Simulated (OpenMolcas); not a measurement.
# C3H3CoO3P (Co(PH3)(CO)3): a chain of runs

We compute a series of 10 runs (ROHF/ANO-RCC-MB, CASSCF(9,5)/ANO-RCC-VDZ, CASPT2(9,5)/ANO-RCC-VDZ, SC-NEVPT2(9,5)/ANO-RCC-VDZ, MC-PDFT[ftLSDA](9,5)/ANO-RCC-VDZ, CASPT2[IPEA 0](9,5)/ANO-RCC-VDZ) of C3H3CoO3P (Co(PH3)(CO)3). 

Program for the calculation: OpenMolcas 26.06.

### 1 Starting point

C3H3CoO3P has 11 atoms, charge 0, and is taken as a doublet. As SMILES, `[O+]#[C-]->[Co](<-[PH3])(<-[C-]#[O+])<-[C-]#[O+]`. Geometry: a GFN2-xTB relaxation, a rough one for these elements and not checked as a minimum.

Bond lengths: Co1–P2 2.282 Å, Co1–C6 1.815 Å, C6–O7 1.144 Å, Co1–C8 1.790 Å, C8–O9 1.144 Å, Co1–C10 1.803 Å, C10–O11 1.144 Å, P2–H3 1.382 Å, P2–H4 1.383 Å, P2–H5 1.383 Å. Some angles: P2–Co1–C6 108.8°, P2–Co1–C8 112.8°, P2–Co1–C10 107.5°, C6–Co1–C8 107.2°, C6–Co1–C10 119.8°, C8–Co1–C10 100.7°, Co1–C6–O7 168.8°, Co1–C8–O9 176.2°, Co1–C10–O11 171.6°, Co1–P2–H3 123.8°.

### 2 A single-point energy at ROHF/ANO-RCC-MB (DKH2) (run 1)

The input, step1.input:

```
&GATEWAY
XBAS
Co.ANO-RCC-MB
P.ANO-RCC-MB
H.ANO-RCC-MB
C.ANO-RCC-MB
O.ANO-RCC-MB
End of Basis
ZMAT
Co1
P2 1 2.28174
H3 2 1.382367 1 123.82506
H4 2 1.382941 3 93.72588 1 133.40561
H5 2 1.382512 3 94.17735 4 93.97722
C6 1 1.814992 2 108.7869 3 52.04222
O7 6 1.14358 2 148.43919 3 54.20958
C8 1 1.790024 6 107.16285 2 122.27605
O9 8 1.14405 6 145.0627 7 -12.8927
C10 1 1.802762 8 100.68443 6 -125.95122
O11 10 1.143972 8 138.61458 9 12.05648
End of ZMAT
&SEWARD
Relativistic=R02E00
&SCF
UHF
Spin=2
PrOrbitals=0
&RASSCF
FileOrb=$Project.UnaOrb
Spin=2
Nactel=1 0 0
Inactive=43
Ras2=1
OutOrbitals=Canonical
OrbListing=Few
```

Started as:

```console
export MOLCAS_MEM=1860
pymolcas step1.input > step1.log
```

Log:

```text
--- Start Module: gateway ---
[...]
--- Stop Module: gateway /rc=_RC_ALL_IS_WELL_ ---
[...]
      Basis functions           60
[...]
--- Start Module: scf ---
[...]
       Convergence after  61 Iterations
[...]
::    Total SCF energy                              -2072.8974507820
[...]
      Total spin, S                                     1.0051572200
[...]
--- Stop Module: scf /rc=_RC_ALL_IS_WELL_ ---
[...]
--- Start Module: rasscf ---
[...]
      Number of active orbitals                  1
[...]
      Spin quantum number                      0.5
[...]
      Active orbitals                            1
[...]
      Number of CSFs                             1
[...]
      Number of root(s) required                 1
[...]
      Convergence after 33 iterations
[...]
      printout of CI-coefficients larger than  0.05 for root  1
      energy=   -2072.829537
      conf/sym  1     Coeff  Weight
             1  u   1.00000 1.00000
      Natural orbitals and occupation numbers for root  1
      sym 1:   1.000000
      ************************************************************************************************************************
      *                                                    Final results                                                     *
[...]
::    RASSCF root number  1 Total energy:  -2072.82953684
[...]
      Total electronic charge=   87.000000
      Total            charge=   -0.000000
[...]
      Dipole Moment (debye):
      Origin of the operator (angstrom)=   -0.0166    0.0504    0.0268
                   X=  4.8390E-01               Y=  1.2502E-01               Z=  5.4536E+00           Total=  5.4765E+00
      Quadrupole Moment (debye*angstrom):
[...]
--- Stop Module: rasscf /rc=_RC_ALL_IS_WELL_ ---
[...]
```

Run time: 19 s. Hardware: 1 thread of Arm Neoverse V2, shared host; peak memory 0.41 GiB.

### 3 The excited states at CASSCF(9,5)/ANO-RCC-VDZ (DKH2, RICD fitting, 5 states averaged) (run 2)

The input, step2.inp:

```
&GATEWAY
 XBAS
 Co.ANO-RCC-MB
 P.ANO-RCC-MB
 H.ANO-RCC-MB
 C.ANO-RCC-MB
 O.ANO-RCC-MB
 End of Basis
 ZMAT
 Co1
 P2 1 2.28174
 H3 2 1.382367 1 123.82506
 H4 2 1.382941 3 93.72588 1 133.40561
 H5 2 1.382512 3 94.17735 4 93.97722
 C6 1 1.814992 2 108.7869 3 52.04222
 O7 6 1.14358 2 148.43919 3 54.20958
 C8 1 1.790024 6 107.16285 2 122.27605
 O9 8 1.14405 6 145.0627 7 -12.8927
 C10 1 1.802762 8 100.68443 6 -125.95122
 O11 10 1.143972 8 138.61458 9 12.05648
 End of ZMAT

&SEWARD
 Relativistic
 R02E00

&RASSCF
 FileOrb
 $CurrDir/step1.RasOrb
 Spin
 2
 Nactel
 9 0 0
 Inactive
 39
 Ras2
 5
 CIRoot
 5 5 1
 OrbListing
 Nothing
>>> COPY $Project.RunFile RUNFIL1
>>> COPY $Project.RasOrb INPORB

&GATEWAY
 XBAS
 Co.ANO-RCC-VDZ
 P.ANO-RCC-VDZ
 H.ANO-RCC-VDZ
 C.ANO-RCC-VDZ
 O.ANO-RCC-VDZ
 End of Basis
 ZMAT
 Co1
 P2 1 2.28174
 H3 2 1.382367 1 123.82506
 H4 2 1.382941 3 93.72588 1 133.40561
 H5 2 1.382512 3 94.17735 4 93.97722
 C6 1 1.814992 2 108.7869 3 52.04222
 O7 6 1.14358 2 148.43919 3 54.20958
 C8 1 1.790024 6 107.16285 2 122.27605
 O9 8 1.14405 6 145.0627 7 -12.8927
 C10 1 1.802762 8 100.68443 6 -125.95122
 O11 10 1.143972 8 138.61458 9 12.05648
 End of ZMAT
 RICD

&SEWARD
 Relativistic
 R02E00
>>> COPY $Project.RunFile RUNFIL2

&EXPBAS

&RASSCF
 FileOrb
 $Project.ExpOrb
 Spin
 2
 Nactel
 9 0 0
 Inactive
 39
 Ras2
 5
 CIRoot
 5 5 1
 OrbListing
 Few
```

Started as:

```console
export MOLCAS_MEM=1860
pymolcas step2.inp > step2.log
```

Log:

```text
--- Start Module: gateway ---
[...]
      Basis functions           60
[...]
      Number of active orbitals                  5
[...]
      Spin quantum number                      0.5
[...]
      Active orbitals                            5
[...]
      Number of CSFs                             5
[...]
      Number of root(s) required                 5
[...]
      Convergence after 23 iterations
[...]
      printout of CI-coefficients larger than  0.05 for root  1
      energy=   -2072.819677
      conf/sym  11111     Coeff  Weight
             1  2222u   0.77506 0.60072
             2  222u2  -0.53885 0.29036
             3  22u22   0.07618 0.00580
             4  2u222  -0.32108 0.10309
[...]
      Natural orbitals and occupation numbers for root  1
      sym 1:   2.000000   2.000000   2.000000   2.000000   1.000000
      Natural orbitals and occupation numbers for root  2
      sym 1:   2.000000   2.000000   2.000000   1.000000   2.000000
      Natural orbitals and occupation numbers for root  3
      sym 1:   2.000000   2.000000   1.000000   2.000000   2.000000
[...]
::    RASSCF root number  1 Total energy:  -2072.81967692
::    RASSCF root number  2 Total energy:  -2072.81009822
[...]
      Basis functions          100
[...]
--- Start Module: expbas ---
[...]
      Convergence after 20 iterations
[...]
      Natural orbitals and occupation numbers for root  2
      sym 1:   2.000000   2.000000   2.000000   1.000000   2.000000
      Natural orbitals and occupation numbers for root  3
      sym 1:   2.000000   1.000000   2.000000   2.000000   2.000000
      Natural orbitals and occupation numbers for root  4
      sym 1:   2.000000   2.000000   1.000000   2.000000   2.000000
      Natural orbitals and occupation numbers for root  5
      sym 1:   1.000000   2.000000   2.000000   2.000000   2.000000
      ************************************************************************************************************************
      *                                                    Final results                                                     *
[...]
::    RASSCF root number  2 Total energy:  -2073.22304098
::    RASSCF root number  3 Total energy:  -2073.21681257
::    RASSCF root number  4 Total energy:  -2073.20718044
::    RASSCF root number  5 Total energy:  -2073.19342733
[...]
      Total electronic charge=   87.000000
      Total            charge=   -0.000000
[...]
      Dipole Moment (debye):
      Origin of the operator (angstrom)=   -0.0166    0.0504    0.0268
                   X=  3.9224E-01               Y=  4.3006E-01               Z=  4.2358E+00           Total=  4.2756E+00
      Quadrupole Moment (debye*angstrom):
[...]
```

Wall time 28 s (1 thread of Arm Neoverse V2, shared host); peak memory 0.41 GiB.

The roots found:

| excited state | energy (eV) |
| --- | --- |
| 1 | 0.220 |
| 2 | 0.389 |
| 3 | 0.652 |
| 4 | 1.026 |

Runs 3 to 8 aren't shown in full; the table further down has their settings and results.

### 4 The vertical excitations at CASPT2[IPEA 0](9,5)/ANO-RCC-VDZ (DKH2, RICD fitting, ipea shift 0 Eh, pt2 variant XMS, real shift 0.1 Eh, 3 states averaged) (run 9)

The input, step9.input:

```
* C3H3CoO3P CASPT2

&GATEWAY
  XBAS
  Co.ANO-RCC-VDZ
  P.ANO-RCC-VDZ
  H.ANO-RCC-VDZ
  C.ANO-RCC-VDZ
  O.ANO-RCC-VDZ
  End of Basis
  ZMAT
  Co1
  P2 1 2.28174
  H3 2 1.382367 1 123.82506
  H4 2 1.382941 3 93.72588 1 133.40561
  H5 2 1.382512 3 94.17735 4 93.97722
  C6 1 1.814992 2 108.7869 3 52.04222
  O7 6 1.14358 2 148.43919 3 54.20958
  C8 1 1.790024 6 107.16285 2 122.27605
  O9 8 1.14405 6 145.0627 7 -12.8927
  C10 1 1.802762 8 100.68443 6 -125.95122
  O11 10 1.143972 8 138.61458 9 12.05648
  End of ZMAT
  RICD

&SEWARD
  Relativistic=R02E00

&RASSCF
  FileOrb=$CurrDir/step2.RasOrb
  Spin=2
  Nactel=9 0 0
  Inactive=39
  Ras2=5
  CIRoot=3 3 1
  OrbListing=Few

&CASPT2
  XMultistate=all
  IPEA=0
  Shift=0.1
```

Started as:

```console
export MOLCAS_MEM=1860
pymolcas step9.input > step9.log
```

Log:

```text
--- Start Module: gateway ---

                                              &GATEWAY

                       available to each process: 1.9 GB of memory, 1 thread

++    Symmetry information:
      ---------------------

                    Character Table for C1

                             E
                    a        1  x, y, xy, Rz, z, xz, Ry, yz, Rx, I
--

++    Basis set information:
      ----------------------

      Basis set label: CO.ANO-RCC...5S4P2D.

      Electronic valence basis set:
      ------------------
      Associated Effective Charge  27.000000 au
      Associated Actual Charge     27.000000 au
      Nuclear Model: Point charge

[... 266 lines left out ...]
      weights                                0.333 0.333 0.333
[... 49 lines left out ...]
      printout of CI-coefficients larger than  0.05 for root  1
[... 7 lines left out ...]
      energy=   -2073.226402
[... 7 lines left out ...]
      conf/sym  11111     Coeff  Weight
[... 14 lines left out ...]
      *                                                    Final results                                                     *
[... 19 lines left out ...]
::    RASSCF root number  1 Total energy:  -2073.22904181
[... 77 lines left out ...]
      Dipole Moment (debye):
[... 241 lines left out ...]
      Dipole Moment (debye):
[... 87 lines left out ...]
--

      Average orbitals are written to the RASORB file
      Natural orbitals for root   1 are written to the RASORB.1 file
      Natural orbitals for root   2 are written to the RASORB.2 file
      Natural orbitals for root   3 are written to the RASORB.3 file
      Spin density orbitals for root   1 are written to the SPDORB.1 file
      Spin density orbitals for root   2 are written to the SPDORB.2 file
      Spin density orbitals for root   3 are written to the SPDORB.3 file

--- Stop Module: rasscf /rc=_RC_NOT_CONVERGED_ ---
           step9.RasOrb.3 step9.rasscf.h5 step9.SpdOrb.1 step9.SpdOrb.2 step9.SpdOrb.3 xmldump
--- Module rasscf spent 51 seconds ---

.#######################.
.# Convergence problem #.
.#######################.

    Timing: Wall=55.83 User=52.72 System=2.63
```

Wall time 56 s (1 thread of Arm Neoverse V2, shared host); peak memory 0.16 GiB.

No converged result was reached.

### 5 The excited states at CASPT2(9,5)/ANO-RCC-VDZ (DKH2, RICD fitting, ipea shift 0.25 Eh, pt2 variant RMS, real shift 0.2 Eh, 5 states averaged) (run 10)

The input, step10.inp:

```
* C3H3CoO3P CASPT2

&GATEWAY
 XBAS
 Co.ANO-RCC-VDZ
 P.ANO-RCC-VDZ
 H.ANO-RCC-VDZ
 C.ANO-RCC-VDZ
 O.ANO-RCC-VDZ
 End of Basis
 ZMAT
 Co1
 P2 1 2.28174
 H3 2 1.382367 1 123.82506
 H4 2 1.382941 3 93.72588 1 133.40561
 H5 2 1.382512 3 94.17735 4 93.97722
 C6 1 1.814992 2 108.7869 3 52.04222
 O7 6 1.14358 2 148.43919 3 54.20958
 C8 1 1.790024 6 107.16285 2 122.27605
 O9 8 1.14405 6 145.0627 7 -12.8927
 C10 1 1.802762 8 100.68443 6 -125.95122
 O11 10 1.143972 8 138.61458 9 12.05648
 End of ZMAT
 RICD

&SEWARD
 Relativistic=R02E00

&RASSCF
 FileOrb=$CurrDir/step2.RasOrb
 Spin=2
 Nactel=9 0 0
 Inactive=39
 Ras2=5
 CIRoot=5 5 1
 OrbListing=Few

&CASPT2
 RMultistate=all
 Shift=0.2
 Frozen=0
```

Started as:

```console
export MOLCAS_MEM=1860
pymolcas step10.inp > step10.log
```

Log:

```text
--- Start Module: gateway ---
[...]
--- Stop Module: gateway /rc=_RC_ALL_IS_WELL_ ---
[...]
      Basis functions          100
[...]
--- Start Module: rasscf ---
[...]
      Number of active orbitals                  5
[...]
      Spin quantum number                      0.5
[...]
      Active orbitals                            5
[...]
      Number of CSFs                             5
[...]
      Number of root(s) required                 5
[...]
      Convergence after  4 iterations
[...]
      printout of CI-coefficients larger than  0.05 for root  1
      energy=   -2073.231126
      conf/sym  11111     Coeff  Weight
             1  2222u   0.75490 0.56988
             2  222u2  -0.40620 0.16499
             3  22u22   0.39624 0.15701
             4  2u222  -0.24667 0.06085
             5  u2222   0.21742 0.04727
[...]
      Natural orbitals and occupation numbers for root  1
      sym 1:   2.000000   2.000000   2.000000   2.000000   1.000000
      Natural orbitals and occupation numbers for root  2
      sym 1:   2.000000   2.000000   2.000000   1.000000   2.000000
      Natural orbitals and occupation numbers for root  3
      sym 1:   2.000000   2.000000   1.000000   2.000000   2.000000
      Natural orbitals and occupation numbers for root  4
      sym 1:   2.000000   1.000000   2.000000   2.000000   2.000000
      Natural orbitals and occupation numbers for root  5
      sym 1:   1.000000   2.000000   2.000000   2.000000   2.000000
      ************************************************************************************************************************
      *                                                    Final results                                                     *
[...]
::    RASSCF root number  1 Total energy:  -2073.23112573
::    RASSCF root number  2 Total energy:  -2073.22304275
[...]
      Total electronic charge=   87.000000
      Total            charge=   -0.000000
[...]
      Dipole Moment (debye):
      Origin of the operator (angstrom)=   -0.0166    0.0504    0.0268
                   X=  3.9233E-01               Y=  4.3034E-01               Z=  4.2354E+00           Total=  4.2752E+00
      Quadrupole Moment (debye*angstrom):
[...]
--- Stop Module: rasscf /rc=_RC_ALL_IS_WELL_ ---
[...]
--- Start Module: caspt2 ---
[...]
::    RMS-CASPT2 Root  2     Total energy:  -2074.68355442
::    RMS-CASPT2 Root  3     Total energy:  -2074.67482808
::    RMS-CASPT2 Root  4     Total energy:  -2074.66031141
::    RMS-CASPT2 Root  5     Total energy:  -2074.63975567
[...]
--- Stop Module: caspt2 /rc=_RC_ALL_IS_WELL_ ---
[...]
```

Run time: 29 s. Hardware: 1 thread of Arm Neoverse V2, shared host; peak memory 0.16 GiB.

The roots found:

| excited state | energy (eV) |
| --- | --- |
| 1 | 0.472 |
| 2 | 0.709 |
| 3 | 1.104 |
| 4 | 1.663 |

### 6 All runs side by side

| run | level | integral approximation | task | energy (Eh) | dipole moment (D) of the reference | wall time |
| --- | --- | --- | --- | --- | --- | --- |
| 1 | ROHF/ANO-RCC-MB (DKH2) | none | energy | -2072.829537 | 5.48 | 19 s |
| 2 | CASSCF(9,5)/ANO-RCC-VDZ (DKH2, RICD fitting, 5 states averaged) | RICD | excited | -2073.231126 | 5.23 | 28 s |
| 3 | CASSCF(9,5)/ANO-RCC-VDZ (DKH2, RICD fitting, multiplet size 2, 5 states averaged) | RICD | magnetism | -2073.231126 | – | 9.3 s |
| 4 | CASPT2(9,5)/ANO-RCC-VDZ (DKH2, RICD fitting, ipea shift 0.25 Eh, multiplet size 2, pt2 variant XMS, 5 states averaged) | RICD | magnetism | -2074.687735 | – | 17 s |
| 5 | SC-NEVPT2(9,5)/ANO-RCC-VDZ (DKH2, RICD fitting, pt2 variant QD-SC-NEVPT2, 5 states averaged) | RICD | excited | -2074.535659 | 5.23 | 14 s |
| 6 | MC-PDFT[ftLSDA](9,5)/ANO-RCC-VDZ (DKH2, RICD fitting, 5 states averaged) | RICD | excited | -2072.973778 | 5.23 | 14 s |
| 7 | CASPT2(9,5)/ANO-RCC-VDZ (DKH2, RICD fitting, ipea shift 0.25 Eh, pt2 variant SS) | RICD | energy | -2074.624555 | 5.40 | 17 s |
| 8 | SC-NEVPT2(9,5)/ANO-RCC-VDZ (DKH2, RICD fitting, pt2 variant SC-NEVPT2) | RICD | energy | -2074.512640 | 5.40 | 15 s |
| 9 | CASPT2[IPEA 0](9,5)/ANO-RCC-VDZ (DKH2, RICD fitting, ipea shift 0 Eh, pt2 variant XMS, real shift 0.1 Eh, 3 states averaged) | RICD | excited | not converged | – | 56 s |
| 10 | CASPT2(9,5)/ANO-RCC-VDZ (DKH2, RICD fitting, ipea shift 0.25 Eh, pt2 variant RMS, real shift 0.2 Eh, 5 states averaged) | RICD | excited | -2074.700882 | 5.23 | 29 s |

### 7 Outcome

| quantity | value |
| --- | --- |
| run 10, CASPT2(9,5)/ANO-RCC-VDZ: energy of the lowest of 5 roots | -2074.70088 Eh |
| run 10, CASPT2(9,5)/ANO-RCC-VDZ: dipole moment (CASSCF density) | 5.23 D |
| run 10, CASPT2(9,5)/ANO-RCC-VDZ: lowest excitation energy within this active space | 0.47 eV |

What this shows: In run 1 the basis is minimal, so the values are rough. All runs together took 3.6 min, the longest 56 s. 1 of the 10 runs did not end normally.
